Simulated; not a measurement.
**Be2Ge: the cell at several levels of theory**

How does the equilibrium cell of Be2Ge in the antifluorite structure depend on the functional? It is relaxed with PBE and r2SCAN. This is a trial cell built on a prototype, not taken from a measured structure, and it needn't be the compound's ground state.

The runs shown are made with an electronic-structure code. PAW datasets, plane waves, zero pressure. No spin polarisation. The prototype was imposed, so other structures may be more stable.

## Step 1: The structure to begin with

This is the cell as the run starts from it, not yet at rest; its lengths are not the crystal's.

It is cubic, Fm-3m (No. 225); conventional cell a = 5.093 Å, 11.01 Å³ an atom. Around Ge lie 8 Be at 2.21 Å; around Be lie 4 Ge at 2.21 Å.

As a file:

```
CELL_PARAMETERS angstrom
0.00000 2.54636 2.54636
2.54636 0.00000 2.54636
2.54636 2.54636 0.00000
ATOMIC_POSITIONS crystal
Ge 0.00000 0.00000 0.00000
Be 0.25000 0.25000 0.25000
Be 0.75000 0.75000 0.75000
```

## Step 2: PBE: cell and atoms

File input.yaml:

```yaml
crystal:
  lattice:
    - [0.0, 2.5463641024, 2.5463641024]
    - [2.5463641024, 0.0, 2.5463641024]
    - [2.5463641024, 2.5463641024, 0.0]
  atoms:
    - { symbol: Ge, position: [0.0, 0.0, 0.0] }
    - { symbol: Be, position: [0.25, 0.25, 0.25] }
    - { symbol: Be, position: [0.75, 0.75, 0.75] }
kpoints:
  mp_grid: { grid: [8, 8, 8] }
hamiltonian:
  xc: pbe
scf:
  occupations: { method: fermi_dirac, width: 0.02 }
relax:
  f_tol: 0.005
  cell: {}
```

The run is started by

```sh
> dft run input.yaml --threads 2 --pin off --max-ram 2211MiB --backend cpu --events-out ev --progress --plain --runs-dir out
```

Log:

```text
Warning: RAYON_NUM_THREADS=2 ignored (pool sized by the plan → 2); use --threads N
Engine: dft, x86_64-unknown-linux-gnu
Pseudopotentials: kind: paw
Pseudopotential: Ge, paw, valence charge 14, recommended cutoff 420 eV (normal), Ge.paw
Pseudopotential: Be, paw, valence charge 2, recommended cutoff 420 eV (normal), Be.paw
Functional definition: PBE
  parameter kappa = 0.804
  parameter beta = 0.06672455060314922
  exchange = pbe_x(kappa = kappa, mu = beta*pi^2/3)
  correlation = pbe_c(beta = beta)
Crystal: 3 atoms, lattice volume = 33.021 Å³
Basis set: ecut = 420 eV, 645 PW (Γ), exchange–correlation on 50×50×50 points (8 copies of the dense FFT grid, shifted against one another)
Bands: 13, of which v1, the nominal top of the filled ones, is band 9 counted from 1 (8 counted from 0)
Symmetry: 48 space group operations
Space group: Fm-3m (ITA 225), of the structure as read, at distance tolerance 3.2e-5 Å
k-points: 29 of 512
Non-local potential: Ge, projectors of the file, l = 0: 2, l = 1: 2, l = 2: 3, l = 3: 1
Non-local potential: Be, projectors of the file, l = 0: 2, l = 1: 2, l = 2: 1
PAW form: soft (Blöchl's): semilocal exchange-correlation on the pseudo side does not see the compensation charge
PAW one-centre angular grid: Ge, 590 points (default); XC on 64 Gauss nodes
PAW one-centre angular grid: Be, 110 points (default); XC on 64 Gauss nodes
Initial density: superposition of atomic densities (neutral atoms: chi_scale 0, normalization atom), corrected by the library's trained network
Initial wavefunctions: pseudopotential atomic-orbital guess
Functional: x = pbe(κ = 0.804, μ = 0.2195149727645171), c = pbe(β = 0.06672455060314922)
SCF iter   1: F=—  HF=-4479.434485 eV  |F-HF|=—  |Δ(HF+E_count)|=         —  Δρ=1.33e-3  dr2=5.82e-4  ethr=1.77e-3  ⟨swp⟩=6.0  Hψ=2168  notcnv=0
preconditioner: auto → none  [insulator: Δε(μ)=0.279 eV  Ē_g=20.682 eV  σ=0.020 eV  W_gap=1.00  n_scr=8 (ndim 8)  ℏωp=27.4 eV  f_vac=0.000  D(μ)=0.00/eV (n_scr^D=0)  ε∞_Penn≈2.8]
SCF iter   2: F=—  HF=-4479.434425 eV  |F-HF|=—  |Δ(HF+E_count)|=   6.00e-5  Δρ=7.78e-4  dr2=2.01e-4  ethr=3.23e-6  ⟨swp⟩=2.3  Hψ=835  notcnv=0
SCF iter   3: F=—  HF=-4479.434559 eV  |F-HF|=—  |Δ(HF+E_count)|=   1.34e-4  Δρ=4.08e-4  dr2=4.69e-5  ethr=1.12e-6  ⟨swp⟩=2.0  Hψ=752  notcnv=0
SCF iter   4: F=—  HF=-4479.434557 eV  |F-HF|=—  |Δ(HF+E_count)|=   2.35e-6  Δρ=1.61e-4  dr2=5.37e-6  ethr=2.60e-7  ⟨swp⟩=2.0  Hψ=631  notcnv=0
SCF iter   5: F=—  HF=-4479.434555 eV  |F-HF|=—  |Δ(HF+E_count)|=   2.16e-6  Δρ=4.25e-5  dr2=3.20e-7  ethr=2.98e-8  ⟨swp⟩=2.0  Hψ=633  notcnv=0
SCF iter   6: F=-4479.434555 eV  HF=-4479.434555 eV  |F-HF|=1.05e-8  |Δ(HF+E_count)|=   9.75e-8  Δρ=7.73e-6  dr2=7.53e-9  ethr=5.56e-10  ⟨swp⟩=4.1  Hψ=1249  notcnv=0
SCF 1 converged in 6 iterations: F = -4479.434555 eV  dr2 = 7.53e-9
relax step   1: F+E_penalty+E_count = -4479.43455461 eV  Δ(F+E_penalty+E_count) = +0.000e0 eV  max|allowed force component| = 3.701e-17 eV/Å  Δτ_max = 0.0000 Å  P = +20.061 GPa  Ω = 33.021 Å³  (6 SCF iters, dr2 threshold 1.00e-7 eV, accepted)
Crystal: 3 atoms, lattice volume = 36.264 Å³
Basis set: ecut = 420 eV, 725 PW (Γ), exchange–correlation on 50×50×50 points (8 copies of the dense FFT grid, shifted against one another)
Initial density: handed on by an earlier stage of this run
Initial wavefunctions: those handed on with the density
iter 1 solved again at ethr=7.10e-5 eV; its pass at ethr=3.10e-3 eV (dr2=1.28e-2 eV) is discarded
SCF iter   1: F=—  HF=-4479.698869 eV  |F-HF|=—  |Δ(HF+E_count)|=         —  Δρ=5.22e-3  dr2=1.30e-2  ethr=7.10e-5  ⟨swp⟩=1.0  Hψ=2707  notcnv=0
preconditioner: auto → Kerker (q_TF=auto, 2.428 Å⁻¹)  [metal: Δε(μ)=0.032 eV  Ē_g=20.298 eV  σ=0.020 eV  W_gap=0.37  n_scr=14 (ndim 8)  ℏωp=26.2 eV  f_vac=0.004  D(μ)=0.27/eV (n_scr^D=0)]
SCF iter   2: F=—  HF=-4479.696985 eV  |F-HF|=—  |Δ(HF+E_count)|=   1.88e-3  Δρ=3.35e-3  dr2=5.64e-3  ethr=7.10e-5  ⟨swp⟩=2.0  Hψ=492  notcnv=0
SCF iter   3: F=—  HF=-4479.697021 eV  |F-HF|=—  |Δ(HF+E_count)|=   3.57e-5  Δρ=1.20e-3  dr2=6.65e-4  ethr=3.13e-5  ⟨swp⟩=3.0  Hψ=751  notcnv=0
SCF iter   4: F=—  HF=-4479.696992 eV  |F-HF|=—  |Δ(HF+E_count)|=   2.93e-5  Δρ=5.71e-4  dr2=2.18e-4  ethr=3.69e-6  ⟨swp⟩=2.0  Hψ=754  notcnv=0
SCF iter   5: F=—  HF=-4479.697107 eV  |F-HF|=—  |Δ(HF+E_count)|=   1.16e-4  Δρ=1.26e-4  dr2=7.52e-6  ethr=1.21e-6  ⟨swp⟩=2.0  Hψ=577  notcnv=0
SCF iter   6: F=-4479.697116 eV  HF=-4479.697116 eV  |F-HF|=3.40e-7  |Δ(HF+E_count)|=   8.61e-6  Δρ=1.93e-5  dr2=9.84e-8  ethr=1.67e-9  ⟨swp⟩=3.0  Hψ=1541  notcnv=0
SCF 2 converged in 6 iterations: F = -4479.697116 eV  dr2 = 9.84e-8
relax step   2: F+E_penalty+E_count = -4479.69711641 eV  Δ(F+E_penalty+E_count) = -2.626e-1 eV  max|allowed force component| = 8.172e-17 eV/Å  Δτ_max = 0.0000 Å  P = +6.877 GPa  Ω = 36.264 Å³  energy of the carried Pulay correction = -6.906e-4 eV  (6 SCF iters, dr2 threshold 3.00e-7 eV, accepted)
Crystal: 3 atoms, lattice volume = 38.220 Å³
iter 1 solved again at ethr=1.73e-5 eV; its pass at ethr=3.10e-3 eV (dr2=3.12e-3 eV) is discarded
SCF iter   1: F=—  HF=-4479.745223 eV  |F-HF|=—  |Δ(HF+E_count)|=         —  Δρ=2.49e-3  dr2=3.18e-3  ethr=1.73e-5  ⟨swp⟩=1.6  Hψ=2648  notcnv=0
preconditioner: auto → none  [insulator: Δε(μ)=0.084 eV  Ē_g=19.970 eV  σ=0.020 eV  W_gap=0.77  n_scr=14 (ndim 8)  ℏωp=25.5 eV  f_vac=0.002  D(μ)=0.20/eV (n_scr^D=0)  ε∞_Penn≈2.6]
SCF iter   2: F=—  HF=-4479.744707 eV  |F-HF|=—  |Δ(HF+E_count)|=   5.16e-4  Δρ=1.01e-3  dr2=5.17e-4  ethr=1.73e-5  ⟨swp⟩=2.2  Hψ=590  notcnv=0
SCF iter   3: F=—  HF=-4479.744740 eV  |F-HF|=—  |Δ(HF+E_count)|=   3.35e-5  Δρ=3.70e-4  dr2=5.19e-5  ethr=2.87e-6  ⟨swp⟩=2.1  Hψ=633  notcnv=0
SCF iter   4: F=—  HF=-4479.744732 eV  |F-HF|=—  |Δ(HF+E_count)|=   7.99e-6  Δρ=6.19e-5  dr2=1.48e-6  ethr=2.89e-7  ⟨swp⟩=2.0  Hψ=635  notcnv=0
SCF iter   5: F=-4479.744734 eV  HF=-4479.744734 eV  |F-HF|=1.08e-7  |Δ(HF+E_count)|=   1.16e-6  Δρ=1.80e-5  dr2=6.51e-8  ethr=1.67e-9  ⟨swp⟩=4.7  Hψ=1172  notcnv=0
SCF 3 converged in 5 iterations: F = -4479.744734 eV  dr2 = 6.51e-8
relax step   3: F+E_penalty+E_count = -4479.74473371 eV  Δ(F+E_penalty+E_count) = -4.762e-2 eV  max|allowed force component| = 9.329e-17 eV/Å  Δτ_max = 0.0000 Å  P = +1.192 GPa  Ω = 38.220 Å³  energy of the carried Pulay correction = -1.077e-3 eV  (5 SCF iters, dr2 threshold 3.00e-7 eV, accepted)
Crystal: 3 atoms, lattice volume = 38.657 Å³
Basis set: ecut = 420 eV, 749 PW (Γ), exchange–correlation on 50×50×50 points (8 copies of the dense FFT grid, shifted against one another)
iter 1 solved again at ethr=1.05e-6 eV; its pass at ethr=3.10e-3 eV (dr2=1.89e-4 eV) is discarded
SCF iter   1: F=—  HF=-4479.746385 eV  |F-HF|=—  |Δ(HF+E_count)|=         —  Δρ=5.52e-4  dr2=1.59e-4  ethr=1.05e-6  ⟨swp⟩=2.1  Hψ=2577  notcnv=0
preconditioner: auto → none  [insulator: Δε(μ)=0.087 eV  Ē_g=19.873 eV  σ=0.020 eV  W_gap=0.79  n_scr=14 (ndim 8)  ℏωp=25.3 eV  f_vac=0.001  D(μ)=0.25/eV (n_scr^D=0)  ε∞_Penn≈2.6]
SCF iter   2: F=—  HF=-4479.746374 eV  |F-HF|=—  |Δ(HF+E_count)|=   1.05e-5  Δρ=2.30e-4  dr2=2.77e-5  ethr=8.82e-7  ⟨swp⟩=2.3  Hψ=465  notcnv=0
SCF iter   3: F=—  HF=-4479.746377 eV  |F-HF|=—  |Δ(HF+E_count)|=   2.35e-6  Δρ=6.97e-5  dr2=2.04e-6  ethr=1.54e-7  ⟨swp⟩=2.9  Hψ=713  notcnv=0
SCF iter   4: F=-4479.746376 eV  HF=-4479.746376 eV  |F-HF|=1.38e-8  |Δ(HF+E_count)|=   7.35e-7  Δρ=1.48e-5  dr2=6.80e-8  ethr=1.67e-9  ⟨swp⟩=4.7  Hψ=1297  notcnv=0
SCF 4 converged in 4 iterations: F = -4479.746376 eV  dr2 = 6.80e-8
relax step   4: F+E_penalty+E_count = -4479.74637583 eV  Δ(F+E_penalty+E_count) = -1.642e-3 eV  max|allowed force component| = 1.480e-16 eV/Å  Δτ_max = 0.0000 Å  P = +0.081 GPa  Ω = 38.657 Å³  energy of the carried Pulay correction = -1.160e-3 eV  (4 SCF iters, dr2 threshold 3.00e-7 eV, accepted)
Crystal: 3 atoms, lattice volume = 38.689 Å³
iter 1 solved again at ethr=5.71e-9 eV; its pass at ethr=3.10e-3 eV (dr2=1.03e-6 eV) is discarded
SCF iter   1: F=—  HF=-4479.746365 eV  |F-HF|=—  |Δ(HF+E_count)|=         —  Δρ=4.45e-5  dr2=9.49e-7  ethr=5.71e-9  ⟨swp⟩=2.2  Hψ=2528  notcnv=0
preconditioner: auto → none  [insulator: Δε(μ)=0.087 eV  Ē_g=19.860 eV  σ=0.020 eV  W_gap=0.79  n_scr=14 (ndim 8)  ℏωp=25.3 eV  f_vac=0.000  D(μ)=0.27/eV (n_scr^D=0)  ε∞_Penn≈2.6]
SCF iter   2: F=—  HF=-4479.746378 eV  |F-HF|=—  |Δ(HF+E_count)|=   1.29e-5  Δρ=2.04e-5  dr2=2.04e-7  ethr=5.27e-9  ⟨swp⟩=2.0  Hψ=456  notcnv=0
SCF iter   3: F=-4479.746378 eV  HF=-4479.746378 eV  |F-HF|=3.52e-9  |Δ(HF+E_count)|=   7.63e-8  Δρ=3.41e-6  dr2=5.81e-9  ethr=9.19e-11  ⟨swp⟩=3.1  Hψ=1440  notcnv=0
SCF 5 converged in 3 iterations: F = -4479.746378 eV  dr2 = 5.81e-9
relax step   5: F+E_penalty+E_count = -4479.74637821 eV  Δ(F+E_penalty+E_count) = -2.385e-6 eV  max|allowed force component| = 1.419e-16 eV/Å  Δτ_max = 0.0000 Å  P = +0.002 GPa  Ω = 38.689 Å³  energy of the carried Pulay correction = -1.166e-3 eV  (3 SCF iters, dr2 threshold 1.65e-8 eV, accepted)
Basis set: ecut = 420 eV, 749 PW (Γ), exchange–correlation on 54×54×54 points (8 copies of the dense FFT grid, shifted against one another)
Initial wavefunctions: pseudopotential atomic-orbital guess (no wavefunctions were taken with the density)
iter 1 solved again at ethr=9.71e-7 eV; its pass at ethr=3.10e-3 eV (dr2=1.75e-4 eV) is discarded
SCF iter   1: F=—  HF=-4479.728831 eV  |F-HF|=—  |Δ(HF+E_count)|=         —  Δρ=2.81e-3  dr2=9.15e-5  ethr=9.71e-7  ⟨swp⟩=2.0  Hψ=3032  notcnv=0
preconditioner: auto → none  [insulator: Δε(μ)=0.087 eV  Ē_g=19.865 eV  σ=0.020 eV  W_gap=0.79  n_scr=14 (ndim 8)  ℏωp=25.3 eV  f_vac=0.000  D(μ)=0.26/eV (n_scr^D=0)  ε∞_Penn≈2.6]
SCF iter   2: F=—  HF=-4479.743804 eV  |F-HF|=—  |Δ(HF+E_count)|=   1.50e-2  Δρ=1.41e-3  dr2=2.20e-5  ethr=5.08e-7  ⟨swp⟩=2.0  Hψ=588  notcnv=0
SCF iter   3: F=—  HF=-4479.747977 eV  |F-HF|=—  |Δ(HF+E_count)|=   4.17e-3  Δρ=5.57e-4  dr2=4.35e-6  ethr=1.22e-7  ⟨swp⟩=2.1  Hψ=595  notcnv=0
SCF iter   4: F=—  HF=-4479.748732 eV  |F-HF|=—  |Δ(HF+E_count)|=   7.55e-4  Δρ=5.67e-5  dr2=3.03e-7  ethr=2.41e-8  ⟨swp⟩=2.0  Hψ=613  notcnv=0
SCF iter   5: F=—  HF=-4479.748736 eV  |F-HF|=—  |Δ(HF+E_count)|=   4.56e-6  Δρ=7.95e-6  dr2=4.75e-9  ethr=1.69e-9  ⟨swp⟩=2.0  Hψ=636  notcnv=0
SCF iter   6: F=—  HF=-4479.748737 eV  |F-HF|=—  |Δ(HF+E_count)|=   1.35e-7  Δρ=1.08e-6  dr2=3.48e-10  ethr=2.64e-11  ⟨swp⟩=2.0  Hψ=625  notcnv=0
SCF iter   7: F=-4479.748737 eV  HF=-4479.748737 eV  |F-HF|=9.09e-12  |Δ(HF+E_count)|=   1.49e-9  Δρ=1.10e-7  dr2=8.51e-12  ethr=1.00e-12  ⟨swp⟩=5.9  Hψ=1458  notcnv=0
SCF 6 converged in 7 iterations: F = -4479.748737 eV  dr2 = 8.51e-12
relax step   6: F+E_penalty+E_count = -4479.74873661 eV  Δ(F+E_penalty+E_count) = -2.358e-3 eV  max|allowed force component| = 1.943e-16 eV/Å  Δτ_max = 0.0000 Å  P = +0.106 GPa  Ω = 38.689 Å³  stress off target by 1.06e-1 GPa  SCF on the basis re-selected at this cell (its energy is not comparable with the rows above)  (7 SCF iters)
basis re-selected at this cell: Δ(F+E_penalty+E_count) = -2.358e-3 eV, ΔP = +0.104 GPa vs the last step (what re-selecting the basis moved, of the pressure what is left beyond the Pulay correction that the steps carried, after the strain that the cell walked since its last selection, with what the two solves' SCF thresholds leave and, on support functions, any second-order correction that the steps lacked; it is no measure of the basis error at this ecutwfc). The dense FFT grid was sized anew with the basis: this SCF ran on 27×27×27 points, the steps before it on 25×25×25, so part of this shift can come from that change (see relax.cell in the input reference). This SCF's stress stands 1.06e-1 GPa from its target on what of the cell is left free (relax.cell.stress_tol is 5.00e-2 GPa) and its largest allowed force component is 1.94e-16 eV/Å (relax.f_tol is 5.00e-3 eV/Å): not within both, so this SCF does not close the relaxation
Crystal: 3 atoms, lattice volume = 38.732 Å³
iter 1 solved again at ethr=8.60e-9 eV; its pass at ethr=3.10e-3 eV (dr2=1.55e-6 eV) is discarded
SCF iter   1: F=—  HF=-4479.748724 eV  |F-HF|=—  |Δ(HF+E_count)|=         —  Δρ=5.32e-5  dr2=1.49e-6  ethr=8.60e-9  ⟨swp⟩=2.0  Hψ=2505  notcnv=0
preconditioner: auto → none  [insulator: Δε(μ)=0.087 eV  Ē_g=19.853 eV  σ=0.020 eV  W_gap=0.79  n_scr=14 (ndim 8)  ℏωp=25.3 eV  f_vac=0.000  D(μ)=0.27/eV (n_scr^D=0)  ε∞_Penn≈2.6]
SCF iter   2: F=—  HF=-4479.748744 eV  |F-HF|=—  |Δ(HF+E_count)|=   1.98e-5  Δρ=2.22e-5  dr2=2.59e-7  ethr=8.27e-9  ⟨swp⟩=2.3  Hψ=476  notcnv=0
SCF iter   3: F=-4479.748744 eV  HF=-4479.748744 eV  |F-HF|=2.85e-8  |Δ(HF+E_count)|=   1.25e-8  Δρ=7.24e-6  dr2=2.17e-8  ethr=1.55e-10  ⟨swp⟩=2.6  Hψ=1445  notcnv=0
SCF 7 converged in 3 iterations: F = -4479.748744 eV  dr2 = 2.17e-8
relax step   7: F+E_penalty+E_count = -4479.74874376 eV  Δ(F+E_penalty+E_count) = -7.144e-6 eV  max|allowed force component| = 8.635e-17 eV/Å  Δτ_max = 0.0000 Å  P = +0.001 GPa  Ω = 38.732 Å³  energy of the carried Pulay correction = -7.219e-6 eV  (3 SCF iters, dr2 threshold 2.79e-8 eV, accepted)
iter 1 solved again at ethr=4.07e-7 eV; its pass at ethr=3.10e-3 eV (dr2=7.33e-5 eV) is discarded
SCF iter   1: F=—  HF=-4479.748729 eV  |F-HF|=—  |Δ(HF+E_count)|=         —  Δρ=6.94e-6  dr2=1.83e-8  ethr=4.07e-7  ⟨swp⟩=2.0  Hψ=3044  notcnv=0
eigensolver tolerance schedule: the retry pair's looser diagonalisation over-reported the residual by 4010.39 of it (diagonalisation noise at 1.11 of the residual, at the tolerance the schedule requests for it); recorded, not acted on — ethr = c·dr2/N_el stays at c = 1.0e-1
preconditioner: auto → none  [insulator: Δε(μ)=0.087 eV  Ē_g=19.852 eV  σ=0.020 eV  W_gap=0.79  n_scr=14 (ndim 8)  ℏωp=25.3 eV  f_vac=0.000  D(μ)=0.28/eV (n_scr^D=0)  ε∞_Penn≈2.6]
SCF iter   2: F=—  HF=-4479.748750 eV  |F-HF|=—  |Δ(HF+E_count)|=   2.07e-5  Δρ=2.28e-6  dr2=2.42e-9  ethr=1.02e-10  ⟨swp⟩=2.2  Hψ=645  notcnv=0
SCF iter   3: F=—  HF=-4479.748750 eV  |F-HF|=—  |Δ(HF+E_count)|=  6.67e-10  Δρ=1.10e-6  dr2=5.83e-10  ethr=1.34e-11  ⟨swp⟩=2.4  Hψ=648  notcnv=0
SCF iter   4: F=-4479.748750 eV  HF=-4479.748750 eV  |F-HF|=5.46e-12  |Δ(HF+E_count)|=  3.76e-10  Δρ=1.43e-7  dr2=8.53e-12  ethr=1.00e-12  ⟨swp⟩=4.1  Hψ=1706  notcnv=0
SCF 8 converged in 4 iterations: F = -4479.748750 eV  dr2 = 8.53e-12
relax step   8: F+E_penalty+E_count = -4479.74874971 eV  Δ(F+E_penalty+E_count) = -5.950e-6 eV  max|allowed force component| = 1.172e-16 eV/Å  Δτ_max = 0.0000 Å  P = +0.001 GPa  Ω = 38.732 Å³  stress off target by 1.13e-3 GPa  SCF on the basis re-selected at this cell (its energy is not comparable with the rows above)  (4 SCF iters)
basis re-selected at this cell: Δ(F+E_penalty+E_count) = -5.950e-6 eV, ΔP = -0.000 GPa vs the last step (what re-selecting the basis moved, of the pressure what is left beyond the Pulay correction that the steps carried, after the strain that the cell walked since its last selection, with what the two solves' SCF thresholds leave and, on support functions, any second-order correction that the steps lacked; it is no measure of the basis error at this ecutwfc). This SCF's stress stands 1.13e-3 GPa from its target on what of the cell is left free (relax.cell.stress_tol is 5.00e-2 GPa) and its largest allowed force component is 1.17e-16 eV/Å (relax.f_tol is 5.00e-3 eV/Å): within both
SCF converged after 4 iterations
Free energy (F): -4479.748750 eV
Harris-Foulkes:  -4479.748750 eV  (|F-HF|=5.46e-12)
Internal energy: -4479.748323 eV  (E = F + TS)
E sigma→0 (E₀):  -4479.748536 eV
Entropy (-TS):   -0.000427 eV (-0.142 meV/atom)
Fermi energy:    9.010327 eV
--- Per-component energies (eV) ---
  E_band       = -130.947953
  E_kinetic    = 150.994661
  E_local      = -2551.018981  (includes V_loc(G=0)·N_el)
  E_nonlocal   = 428.463094
  E_hartree    = 1132.187296
  E_xc         = -114.371469
  E_vxc        = -105.418917  (∫ρ·V_xc dr)
  E_paw        = -2140.097296  (= ΣΔE_a)
  E_vpaw       = -318.342900  (= ΣTr[D̂ρ^β])
  E_aug_tail   = 0.000366  (compensation charges beyond the density's cutoff)
  E_ewald      = -1385.905994
  E_smearing   = -0.000427  (= −TS)
  E_closure    = -0.000000  (closes the sum)
  Σ components = -4479.748750   (vs F -4479.748750, Δ=0.00e0)
--- Forces (eV/Å), atoms counted from 1 ---
  atom   1  Ge    -0.00000000     0.00000000    -0.00000000
  atom   2  Be     0.00000000     0.00000000     0.00000000
  atom   3  Be    -0.00000000    -0.00000000    -0.00000000
  max |Σ_I F_I| component: 9.25e-17 eV/Å
--- Stress (GPa, compression-positive) ---
        0.001129      -0.000000      -0.000000
       -0.000000       0.001129       0.000000
       -0.000000      -0.000000       0.001129
  P = ⅓ Tr σ = 0.0011 GPa (0.011 kbar)
--- Relaxed structure (6 steps of the walk, 6 accepted, 2 SCFs on fresh bases) ---
  F+E_penalty+E_count = -4479.74874971 eV   max|allowed force component| = 1.172e-16 eV/Å   (the final SCF, on the basis selected at the relaxed cell)
  cell:  # Å, volume = 38.7322 Å³
    - [1.4147623517447076e-33, 2.6854317556282736, 2.6854317556282736]
    - [2.6854317556282736, 9.442356691099222e-34, 2.6854317556282736]
    - [2.6854317556282736, 2.6854317556282736, 1.0270359253805173e-34]
  atoms:
    - { symbol: Ge, position: [1.4115815175292112e-35, 1.3557748063710821e-34, 3.354968164918273e-35] }
    - { symbol: Be, position: [0.25, 0.25, 0.25] }
    - { symbol: Be, position: [0.75, 0.75, 0.75] }
```

Wall time 2.3 s (2 threads of an x86-64 CPU, shared host); peak memory 0.37 GiB.

The steps:

| step | energy change (meV/atom) | largest force (eV/Å) | pressure (GPa) | volume (Å³/atom) |
| --- | --- | --- | --- | --- |
| 1 | 0.0 | 0.0000 | 20.06 | 11.007 |
| 2 | -87.5 | 0.0000 | 6.88 | 12.088 |
| 3 | -103.4 | 0.0000 | 1.19 | 12.740 |
| 4 | -103.9 | 0.0000 | 0.08 | 12.886 |
| 5 | -103.9 | 0.0000 | 0.00 | 12.896 |
| 6 | -104.7 | 0.0000 | 0.11 | 12.896 |
| 7 | -104.7 | 0.0000 | 0.00 | 12.911 |
| 8 | -104.7 | 0.0000 | 0.00 | 12.911 |

Step 6 solves the same cell on a plane-wave basis chosen anew, so the energy can jump there without a move.

The table lists every geometry solved, with passes on a fresh basis, whose energies don't compare exactly with the rows above.

|  | before | after | change |
| --- | --- | --- | --- |
| a (Å) | 5.093 | 5.371 | +5.46 % |
| volume (Å³/atom) | 11.007 | 12.911 | +17.30 % |
| shortest distance (Å) | 2.205 | 2.326 | +5.46 % |
| space group | Fm-3m | Fm-3m | same |

## Step 3: r2SCAN: cell and atoms

It starts from the cell of step 2.

Edit input.yaml of step 2 so:

```diff
@@ -2,5 +2,5 @@
   lattice:
-    - [0.0, 2.5463641024, 2.5463641024]
-    - [2.5463641024, 0.0, 2.5463641024]
-    - [2.5463641024, 2.5463641024, 0.0]
+    - [0.0, 2.6854317556, 2.6854317556]
+    - [2.6854317556, 0.0, 2.6854317556]
+    - [2.6854317556, 2.6854317556, 0.0]
   atoms:
@@ -12,3 +12,3 @@
 hamiltonian:
-  xc: pbe
+  xc: r2scan
 scf:
```

The run is started by

```sh
> dft run input.yaml --threads 2 --pin off --max-ram 2211MiB --backend cpu --events-out ev --progress --plain --runs-dir out
```

Log, cut to the lines that bear on the results:

```text
Warning: RAYON_NUM_THREADS=2 ignored (pool sized by the plan → 2); use --threads N
[...]
[... 1 set-up line as earlier in the session ...]
Pseudopotential: Ge, paw, valence charge 14, recommended cutoff 500 eV (meta_gga), Ge.paw
Pseudopotential: Be, paw, valence charge 2, recommended cutoff 500 eV (meta_gga), Be.paw
Functional definition: r2SCAN
[...]
Crystal: 3 atoms, lattice volume = 38.732 Å³
Basis set: ecut = 500 eV, 941 PW (Γ), exchange–correlation on 120×120×120 points (64 copies of the dense FFT grid, shifted against one another)
Bands: 13, of which v1, the nominal top of the filled ones, is band 9 counted from 1 (8 counted from 0)
[... 1 set-up line as earlier in the session ...]
Space group: Fm-3m (ITA 225), of the structure as read, at distance tolerance 3.4e-5 Å
k-points: 29 of 512
[...]
--- Forces (eV/Å), atoms counted from 1 ---
  atom   1  Ge    -0.00000000     0.00000000    -0.00000000
  atom   2  Be     0.00000000     0.00000000     0.00000000
  atom   3  Be    -0.00000000    -0.00000000    -0.00000000
[...]
--- Stress (GPa, compression-positive) ---
        0.000959      -0.000000      -0.000000
       -0.000000       0.000959      -0.000000
       -0.000000      -0.000000       0.000959
  P = ⅓ Tr σ = 0.0010 GPa (0.010 kbar)
--- Relaxed structure (3 steps of the walk, 3 accepted, 1 SCFs on fresh bases) ---
  F+E_penalty+E_count = -4488.89851250 eV   max|allowed force component| = 8.789e-17 eV/Å   (the final SCF, on the basis selected at the relaxed cell)
  cell:  # Å, volume = 38.4246 Å³
    - [1.9107645123358464e-34, 2.678304011015345, 2.678304011015345]
    - [2.678304011015345, 5.732293537007539e-34, 2.678304011015345]
    - [2.678304011015345, 2.678304011015345, 2.2929174148030154e-34]
  atoms:
    - { symbol: Ge, position: [8.491575134811062e-35, -6.897848423292271e-35, -6.325102886340204e-35] }
    - { symbol: Be, position: [0.25, 0.25, 0.25] }
    - { symbol: Be, position: [0.75, 0.75, 0.75] }
```

It took 2.9 s on 2 threads of an x86-64 CPU, shared host; peak memory 0.49 GiB.

Step by step:

| step | energy change (meV/atom) | largest force (eV/Å) | pressure (GPa) | volume (Å³/atom) |
| --- | --- | --- | --- | --- |
| 1 | 0.0 | 0.0000 | -0.77 | 12.911 |
| 2 | -0.3 | 0.0000 | -0.16 | 12.829 |
| 3 | -0.3 | 0.0000 | 0.00 | 12.808 |
| 4 | -0.2 | 0.0000 | 0.00 | 12.808 |

The table lists every geometry solved, with passes on a fresh basis, whose energies don't compare exactly with the rows above.

|  | before | after | change |
| --- | --- | --- | --- |
| a (Å) | 5.371 | 5.357 | -0.27 % |
| volume (Å³/atom) | 12.911 | 12.808 | -0.79 % |
| shortest distance (Å) | 2.326 | 2.319 | -0.27 % |
| space group | Fm-3m | Fm-3m | same |

[end of part 1 of 2]
